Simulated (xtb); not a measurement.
# C3H5Al (SMILES C#[C][AlH][CH3]), run twice

Wanted: a single-point energy of C3H5Al, GFN2-xTB.

Program for the calculation: xtb 6.7.1.

## 1. Starting point

C3H5Al has 9 atoms, charge 0, and is taken as a singlet. As SMILES, `C#[C][AlH][CH3]`. Geometry: a GFN2-xTB relaxation, a rough one for these elements and not checked as a minimum.

Bond lengths: C1–C2 1.213 Å, C2–Al3 1.947 Å, Al3–C4 1.988 Å, C1–H5 1.056 Å, Al3–H6 1.548 Å, C4–H7 1.097 Å, C4–H8 1.097 Å, C4–H9 1.098 Å. Some angles: C1–C2–Al3 178.0°, C2–Al3–C4 127.5°, C2–C1–H5 179.7°, C2–Al3–H6 114.3°, C4–Al3–H6 118.3°, Al3–C4–H7 112.7°, Al3–C4–H8 112.8°, Al3–C4–H9 111.8°, H7–C4–H8 105.8°, H7–C4–H9 106.6°.

## 2. First attempt

The input, .CHRG:

```
0
```

The input, .UHF:

```
0
```

The input, input.xyz:

```xyz
9
start
C      1.71828000     0.83029000    -2.18197000
C      1.09439000     0.67912000    -1.15324000
Al     0.11978000     0.49281000     0.52202000
C     -1.19864000    -0.91526000     1.00373000
H      2.25969000     0.95743000    -3.07947000
H      0.43780000     1.58795000     1.56820000
H     -2.06007000    -0.93985000     0.32492000
H     -0.77064000    -1.92495000     0.98119000
H     -1.60060000    -0.76754000     2.01463000
```

Started as:

```
xtb input.xyz --iterations 3 > xtb.out 2> xtb.err
```

Log:

```text
* xtb version 6.7.1
   ID    Z sym.   atoms
    1    6 C      1, 2, 4
    2   13 Al     3
    3    1 H      5-9

           -------------------------------------------------
          |                Calculation Setup                |
           -------------------------------------------------

          program call               : xtb input.xyz --iterations 3
          coordinate file            : input.xyz
          omp threads                :                     1

           -------------------------------------------------
          |                 G F N 2 - x T B                 |
           -------------------------------------------------

[... 2 lines left out ...]
        zeta-weighting                 0.500000
[... 34 lines left out ...]
          :  -> SCF convergence          0.1000000E-05 Eh   :
          :  -> wf. convergence          0.1000000E-03 e    :
[... 10 lines left out ...]
   *** convergence criteria cannot be satisfied within 3 iterations ***
[... 16 lines left out ...]
 SCC (total)                   0 d,  0 h,  0 min,  0.003 sec
 SCC setup                      ...        0 min,  0.000 sec (  3.566%)
 Dispersion                     ...        0 min,  0.000 sec (  2.038%)
 classical contributions        ...        0 min,  0.000 sec (  0.676%)
 integral evaluation            ...        0 min,  0.001 sec ( 24.245%)
 iterations                     ...        0 min,  0.001 sec ( 23.856%)
 molecular gradient             ...        0 min,  0.001 sec ( 42.175%)
 printout                       ...        0 min,  0.000 sec (  3.202%)

########################################################################
[ERROR] Program stopped due to fatal error
-3- Single point calculation terminated
-2- xtb_calculator_singlepoint: Electronic structure method terminated
-1- scf: Self consistent charge iterator did not converge
########################################################################
```

Standard error:

```text
ERROR STOP
Error termination. Backtrace:
abnormal termination of xtb
```

Wall time 0.069 s (1 thread of Intel Xeon at 2.70GHz, shared host).

## 3. Reading the log

No converged result was reached.

The telling line is `1- scf: Self consistent charge iterator did not converge`. 

## 4. Second attempt

input.xyz, as its differences from that of step 2:

```diff
@@ -1,3 +1,3 @@
 9
-start
+
 C      1.71828000     0.83029000    -2.18197000
```

Started as:

```
xtb input.xyz --iterations 12 --scc --gfn2 --parallel 1 | tee out.txt
```

Log:

```text
* xtb version 6.7.1
   ID    Z sym.   atoms
    1    6 C      1, 2, 4
    2   13 Al     3
    3    1 H      5-9

           -------------------------------------------------
          |                Calculation Setup                |
           -------------------------------------------------

          program call               : xtb input.xyz --iterations 12 --scc --gfn2 --parallel 1
          coordinate file            : input.xyz
          omp threads                :                     1

           -------------------------------------------------
          |                 G F N 2 - x T B                 |
           -------------------------------------------------

[... 2 lines left out ...]
        zeta-weighting                 0.500000
[... 34 lines left out ...]
          :  -> SCF convergence          0.1000000E-05 Eh   :
          :  -> wf. convergence          0.1000000E-03 e    :
[... 12 lines left out ...]
   *** convergence criteria satisfied after 12 iterations ***
[... 28 lines left out ...]
         :: total energy              -9.940216964330 Eh    ::
[... 65 lines left out ...]
molecular dipole:
[... 9 lines left out ...]
           -------------------------------------------------
          | TOTAL ENERGY               -9.940216964330 Eh   |
          | GRADIENT NORM               0.000136222006 Eh/α |
          | HOMO-LUMO GAP               4.744826925283 eV   |
           -------------------------------------------------

------------------------------------------------------------------------
------------------------------------------------------------------------
 total:
 * wall-time:     0 d,  0 h,  0 min,  0.013 sec
 *  cpu-time:     0 d,  0 h,  0 min,  0.013 sec
 * ratio c/w:     1.000 speedup
 SCF:
 * wall-time:     0 d,  0 h,  0 min,  0.004 sec
 *  cpu-time:     0 d,  0 h,  0 min,  0.004 sec
 * ratio c/w:     1.000 speedup
```

Standard error:

```text
normal termination of xtb
```

Wall time 0.035 s (1 thread of Intel Xeon at 2.70GHz, shared host).

## 5. Outcome

Level: GFN2-xTB.

```
                      quantity         value
                  total energy   -9.94022 Eh
                 dipole moment        1.41 D
                   HOMO energy     -10.45 eV
                   LUMO energy      -5.70 eV
                 HOMO–LUMO gap       4.74 eV
             dispersion energy  -9.65 kJ/mol
mean polarisability (D4 model)    59.8 bohr³
```
